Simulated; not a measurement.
# Te3Pd: what a guessed cell relaxes into

Aim: relax a trial structure of Te3Pd and see where it ends.

Method: DFT PBE, scalar-relativistic, plane waves, PAW.

## (1) The system as given

Symmetry: Pm-3n, No. 223, cubic system. The conventional cell has a = 6.274 Å, b = 6.274 Å, c = 6.274 Å, α = 90.00°, β = 90.00°, γ = 90.00°. Te (site symmetry -4m2) is surrounded by 2 Te at 3.14 Å and 4 Pd at 3.51 Å. Around Pd (site symmetry m-3) lie 12 Te at 3.51 Å.

Coordinates:

```xyz
8
Lattice="6.2737 0.0000 0.0000 0.0000 6.2737 0.0000 0.0000 0.0000 6.2737" Properties=species:S:1:pos:R:3 pbc="T T T"
Te    1.5684    0.0000    3.1368
Te    4.7053    0.0000    3.1368
Te    3.1368    1.5684    0.0000
Te    3.1368    4.7053    0.0000
Te    0.0000    3.1368    1.5684
Te    0.0000    3.1368    4.7053
Pd    0.0000    0.0000    0.0000
Pd    3.1368    3.1368    3.1368
```

Recipe of the guess: random cell by space group and Wyckoff sites (Pm-3n, No. 223). Its size is a rough estimate.

## (2) Probe: one point on a coarse mesh

Input file input.yaml:

```yaml
crystal:
  lattice:
    - [6.2736873, 0.0, 0.0]
    - [0.0, 6.2736873, 0.0]
    - [0.0, 0.0, 6.2736873]
  atoms:
    - { symbol: Te, position: [0.25, 0.0, 0.5] }
    - { symbol: Te, position: [0.75, 0.0, 0.5] }
    - { symbol: Te, position: [0.5, 0.25, 0.0] }
    - { symbol: Te, position: [0.5, 0.75, 0.0] }
    - { symbol: Te, position: [0.0, 0.5, 0.25] }
    - { symbol: Te, position: [0.0, 0.5, 0.75] }
    - { symbol: Pd, position: [0.0, 0.0, 0.0] }
    - { symbol: Pd, position: [0.5, 0.5, 0.5] }
basis:
  ecutwfc: 420
kpoints:
  mp_grid: { grid: [4, 4, 4] }
hamiltonian:
  xc: pbe
scf:
  occupations: { method: gaussian, width: 0.1 }
  lower_state_search: "off"
output:
  forces: true
  stress: true
  eigenvalues: true
```

Run with:

```
dft run input.yaml --threads 1 --pin off --max-ram 2560MiB --backend cpu --events-out ev --progress --plain --runs-dir out
```

Output, shortened:

```text
Warning: RAYON_NUM_THREADS=1 ignored (pool sized by the plan → 1); use --threads N
[...]
Pseudopotentials: kind: paw
Pseudopotential: Te, paw, valence charge 16, recommended cutoff 420 eV (normal), Te.paw
Pseudopotential: Pd, paw, valence charge 18, recommended cutoff 420 eV (normal), Pd.paw
Functional definition: PBE
[...]
Crystal: 8 atoms, lattice volume = 246.927 Å³
Basis set: ecut = 420 eV, 4801 PW (Γ), exchange–correlation on 90×90×90 points (8 copies of the dense FFT grid, shifted against one another)
Bands: 80, of which v1, the nominal top of the filled ones, is band 66 counted from 1 (65 counted from 0)
Symmetry: 48 space group operations
Space group: Pm-3n (ITA 223), of the structure as read, at distance tolerance 6.3e-5 Å
[...]
Entropy (-TS):   -0.046274 eV (-5.784 meV/atom)
Fermi energy:    9.175252 eV
[...]
--- Forces (eV/Å), atoms counted from 1 ---
  atom   1  Te    -0.00000000    -0.00000000     0.00000000
  atom   2  Te    -0.00000000     0.00000000    -0.00000000
  atom   3  Te    -0.00000000     0.00000000     0.00000000
  atom   4  Te     0.00000000     0.00000000     0.00000000
  atom   5  Te     0.00000000     0.00000000     0.00000000
  atom   6  Te     0.00000000     0.00000000     0.00000000
  atom   7  Pd     0.00000000    -0.00000000    -0.00000000
  atom   8  Pd     0.00000000     0.00000000     0.00000000
[...]
--- Stress (GPa, compression-positive) ---
       -7.229218      -0.000000       0.000000
       -0.000000      -7.229218       0.000000
        0.000000       0.000000      -7.229218
  P = ⅓ Tr σ = -7.2292 GPa (-72.292 kbar)
--- Band table (eV; the first three rows and the last of 10) ---
[...]
```

It took 9.4 s on 1 thread of AMD EPYC 7B13 (Zen 3), shared host; peak memory 0.6 GiB.

The probe gives pressure -7.2 GPa, largest force 0.00 eV/Å, gap on this mesh none (metal). A cheap, loose relaxation comes first.

(Continued in part 2 of 4.)
